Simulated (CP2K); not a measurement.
**CH6FNSn (SMILES C[NH][SnH2][F]) at GFN1-xTB**

What is the energy difference between two shapes of CH6FNSn at GFN1-xTB? 

Program for the calculation: CP2K 2026.2.

2 further runs of the same task are left out: 2 set aside as unsound or not needed.

## 1. The molecule

CH6FNSn has 10 atoms, charge 0, and is taken as a singlet. SMILES: `C[NH][SnH2][F]`. Geometry: a GFN2-xTB relaxation, a rough one for these elements and not checked as a minimum. This is one conformer, not always the lowest.

Bond lengths: C1–N2 1.454 Å, N2–Sn3 2.009 Å, Sn3–F4 1.965 Å, C1–H5 1.091 Å, C1–H6 1.090 Å, C1–H7 1.094 Å, N2–H8 1.014 Å, Sn3–H9 1.673 Å, Sn3–H10 1.676 Å. Some angles: C1–N2–Sn3 120.9°, N2–Sn3–F4 110.1°, C1–N2–H8 109.4°, Sn3–N2–H8 112.1°, N2–C1–H5 108.5°, N2–C1–H6 109.2°, N2–C1–H7 113.5°, N2–Sn3–H9 111.4°, N2–Sn3–H10 110.9°, F4–Sn3–H9 102.1°.

## 2. Energy and gradient at GFN1-xTB

File molecule.xyz:

```xyz
10

C     -1.014070     1.116700    -0.045110
N      0.308020     0.643260    -0.420420
Sn     1.031400    -1.082700     0.309940
F     -0.135160    -2.576550    -0.208390
H     -1.100070     2.166480    -0.329220
H     -1.125790     1.046120     1.036840
H     -1.828650     0.556870    -0.514960
H      0.415410     0.706500    -1.426760
H      0.936180    -1.125980     1.979690
H      2.512720    -1.450700    -0.381610
```

File calc.py:

```python
import numpy as np
from ase.io import read
from ase.calculators.cp2k import CP2K

atoms = read("molecule.xyz")
atoms.set_cell([16.3, 16.7, 15.4])
atoms.center()
cp2k_input = """
&FORCE_EVAL
    METHOD Quickstep
    &DFT
        ! Quickstep
        &QS
            METHOD XTB
            EPS_DEFAULT 1.0E-10
            &XTB
                GFN_TYPE TBLITE
                &TBLITE
                    METHOD GFN1
                &END TBLITE
                CHECK_ATOMIC_CHARGES F
            &END XTB
        &END QS
        &POISSON
            PERIODIC NONE
            POISSON_SOLVER ANALYTIC
        &END POISSON
        ! self-consistent field
        &SCF
            SCF_GUESS ATOMIC
            EPS_SCF 1.0E-07
            MAX_SCF 150
            ADDED_MOS 2
            &DIAGONALIZATION
                ALGORITHM STANDARD
            &END DIAGONALIZATION
            &MIXING
                METHOD DIRECT_P_MIXING
                ALPHA 0.4
            &END MIXING
            &SMEAR ON
                METHOD FERMI_DIRAC
                ELECTRONIC_TEMPERATURE [K] 300
            &END SMEAR
        &END SCF
        ! extra output
        &PRINT
            &MOMENTS
                PERIODIC F
                REFERENCE COM
                MAX_MOMENT 1
            &END MOMENTS
            &MO ON
                ENERGIES T
                OCCUPATION_NUMBERS T
                NDIGITS 6
                &EACH
                    QS_SCF 0
                &END EACH
                ADD_LAST NUMERIC
            &END MO
            &HIRSHFELD OFF
            &END HIRSHFELD
        &END PRINT
    &END DFT
    &SUBSYS
    &END SUBSYS
&END FORCE_EVAL
"""
cp2k = CP2K(command="cp2k.psmp -s", label="gas", inp=cp2k_input, basis_set=None, basis_set_file=None, potential_file=None, pseudo_potential=None, xc=None, cutoff=None, max_scf=None, charge=None, uks=False,
            force_eval_method=None, print_level="LOW", poisson_solver=None, stress_tensor=False)
atoms.calc = cp2k
e = atoms.get_potential_energy()
f = atoms.get_forces()
print(f"energy = {e:.6f} eV")
print("forces (eV/angstrom):")
for s, v in zip(atoms.get_chemical_symbols(), f):
    print(f"{s:2s} {v[0]:10.5f} {v[1]:10.5f} {v[2]:10.5f}")
```

On the command line:

```sh
$ OMP_NUM_THREADS=1 python calc.py
```

The log of the run:

```text
energy = -439.906515 eV
forces (eV/angstrom):
C     0.00131   -0.08223    0.22176
N     0.01850    0.28397   -0.40574
Sn   -0.31559   -0.48708   -0.06568
F     0.37273    0.27914    0.17855
H     0.01450    0.09572   -0.05581
H    -0.00956   -0.01460    0.02041
H     0.09402   -0.05094   -0.06408
H    -0.00513   -0.07754    0.29095
H    -0.04887    0.02580   -0.11315
H    -0.12193    0.02776   -0.00722
```

gas.out (excerpt; [...] marks lines left out):

```text
CP2K| version string:                                       CP2K version 2026.2
[...]
 GLOBAL| Method name                                                        CP2K
[...]
 GLOBAL| Run type                                                   ENERGY_FORCE
[...]
 *** WARNING in qs_kind_types.F:2330 :: Information provided in the input ***
 *** file regarding BASIS for KIND <C> will be ignored!                   ***
 *** WARNING in qs_kind_types.F:2330 :: Information provided in the input ***
 *** file regarding BASIS for KIND <N> will be ignored!                   ***
 *** WARNING in qs_kind_types.F:2330 :: Information provided in the input ***
 *** file regarding BASIS for KIND <Sn> will be ignored!                  ***
 *** WARNING in qs_kind_types.F:2330 :: Information provided in the input ***
 *** file regarding BASIS for KIND <F> will be ignored!                   ***
 *** WARNING in qs_kind_types.F:2330 :: Information provided in the input ***
[... 75 lines left out ...]
  *** SCF run converged in    13 steps ***
[...]
 ENERGY| Total FORCE_EVAL ( QS ) energy [hartree]            -16.166267672110138
[...]
```

It took 1.4 s on 1 thread of Arm Neoverse N1, shared host; peak memory 0.14 GiB.

## 3. The distorted shape at the same level

File molecule.xyz:

```xyz
10

C     -1.011614     0.980094    -0.125393
N      0.374038     0.804742    -0.458027
Sn     1.143973    -1.010777     0.363525
F     -0.051087    -2.515493    -0.082226
H     -1.210411     2.177350    -0.304489
H     -1.104430     1.052087     1.022106
H     -1.853324     0.553457    -0.512204
H      0.410353     0.746039    -1.459513
H      0.992389    -1.104023     1.975602
H      2.278821    -1.441259    -0.346691
```

File run.py:

```python
import numpy as np
from ase.io import read
from ase.calculators.cp2k import CP2K

atoms = read("molecule.xyz")
atoms.set_cell([16.1, 16.7, 15.4])
atoms.center()
inp = """
&FORCE_EVAL
   METHOD QS
   &DFT
      CHARGE 0
      MULTIPLICITY 1
      &QS
         METHOD XTB
         EPS_DEFAULT 1.0E-10
         &XTB
            GFN_TYPE TBLITE
            &TBLITE
               METHOD GFN1
            &END TBLITE
            CHECK_ATOMIC_CHARGES F
         &END XTB
      &END QS
      &POISSON
         PERIODIC NONE
         POISSON_SOLVER ANALYTIC
      &END POISSON
      &SCF
         SCF_GUESS ATOMIC
         EPS_SCF 1.0E-07
         MAX_SCF 150
         ADDED_MOS 2
         &DIAGONALIZATION
            ALGORITHM STANDARD
         &END DIAGONALIZATION
         &MIXING
            METHOD DIRECT_P_MIXING
            ALPHA 0.4
         &END MIXING
         &SMEAR ON
            METHOD FERMI_DIRAC
            ELECTRONIC_TEMPERATURE [K] 300
         &END SMEAR
      &END SCF
      &PRINT
         &MOMENTS
            PERIODIC F
            REFERENCE COM
            MAX_MOMENT 1
         &END MOMENTS
         &MO ON
            ENERGIES T
            OCCUPATION_NUMBERS T
            NDIGITS 6
            &EACH
               QS_SCF 0
            &END EACH
            ADD_LAST NUMERIC
         &END MO
         &HIRSHFELD OFF
         &END HIRSHFELD
      &END PRINT
   &END DFT
   &SUBSYS
   &END SUBSYS
&END FORCE_EVAL
"""
calc = CP2K(command="cp2k.psmp -s", label="qs", inp=inp, basis_set=None, basis_set_file=None, potential_file=None, pseudo_potential=None, xc=None, cutoff=None, max_scf=None, charge=None, uks=False,
            force_eval_method=None, print_level="LOW", poisson_solver=None, stress_tensor=False)
atoms.calc = calc
print("E / eV:", round(atoms.get_potential_energy(), 6))
forces = atoms.get_forces()
print(np.array2string(forces, precision=5, suppress_small=True))
print("largest force / (eV/A): %.4f" % np.linalg.norm(forces, axis=1).max())
```

On the command line:

```sh
$ OMP_NUM_THREADS=1 python run.py
```

The log of the run:

```text
E / eV: -438.376919
[[ 1.04562  6.25127  3.71581]
 [ 0.06467 -2.02232  0.22656]
 [-6.98416  2.65486  2.51496]
 [ 0.49647  0.52195  0.18067]
 [ 0.2712  -2.27679 -0.1178 ]
 [ 0.04965 -0.81841 -1.39885]
 [-1.47317 -2.02366 -1.43231]
 [ 0.35311 -0.02635 -0.35808]
 [-0.00302  0.0801   0.37277]
 [ 6.17962 -2.34064 -3.70373]]
largest force / (eV/A): 7.8836
```

qs.out (excerpt; [...] marks lines left out):

```text
CP2K| version string:                                       CP2K version 2026.2
[...]
 GLOBAL| Method name                                                        CP2K
[...]
 GLOBAL| Run type                                                   ENERGY_FORCE
[...]
 *** WARNING in qs_kind_types.F:2330 :: Information provided in the input ***
 *** file regarding BASIS for KIND <C> will be ignored!                   ***
 *** WARNING in qs_kind_types.F:2330 :: Information provided in the input ***
 *** file regarding BASIS for KIND <N> will be ignored!                   ***
 *** WARNING in qs_kind_types.F:2330 :: Information provided in the input ***
 *** file regarding BASIS for KIND <Sn> will be ignored!                  ***
 *** WARNING in qs_kind_types.F:2330 :: Information provided in the input ***
 *** file regarding BASIS for KIND <F> will be ignored!                   ***
 *** WARNING in qs_kind_types.F:2330 :: Information provided in the input ***
[... 76 lines left out ...]
  *** SCF run converged in    14 steps ***
[...]
 ENERGY| Total FORCE_EVAL ( QS ) energy [hartree]            -16.110056056325618
[...]
```

Run time: 1.4 s. Hardware: 1 thread of Arm Neoverse N1, shared host; peak memory 0.14 GiB.

## 4. What came out

At GFN1-xTB:

```
                                                  quantity         value
                                 first shape: total energy  -16.16627 Eh
    first shape: dipole moment (from atomic charges alone)        2.94 D
                                  first shape: HOMO energy     -10.99 eV
                                  first shape: LUMO energy      -6.36 eV
                                first shape: HOMO–LUMO gap       4.63 eV
                             distorted shape: total energy  -16.11006 Eh
distorted shape: dipole moment (from atomic charges alone)        2.89 D
                              distorted shape: HOMO energy     -10.84 eV
                              distorted shape: LUMO energy      -6.16 eV
                            distorted shape: HOMO–LUMO gap       4.68 eV
                    energy change with the atoms displaced      1.530 eV
```

With the atoms displaced the energy rises by 1.53 eV (148 kJ/mol). The first shape isn't relaxed at this level, so the change isn't measured from a minimum. The dipole (first shape) comes from point charges on the atoms alone, without atomic dipoles, so it is partial. The dipole (distorted shape) comes from point charges on the atoms alone, without atomic dipoles, so it is partial.
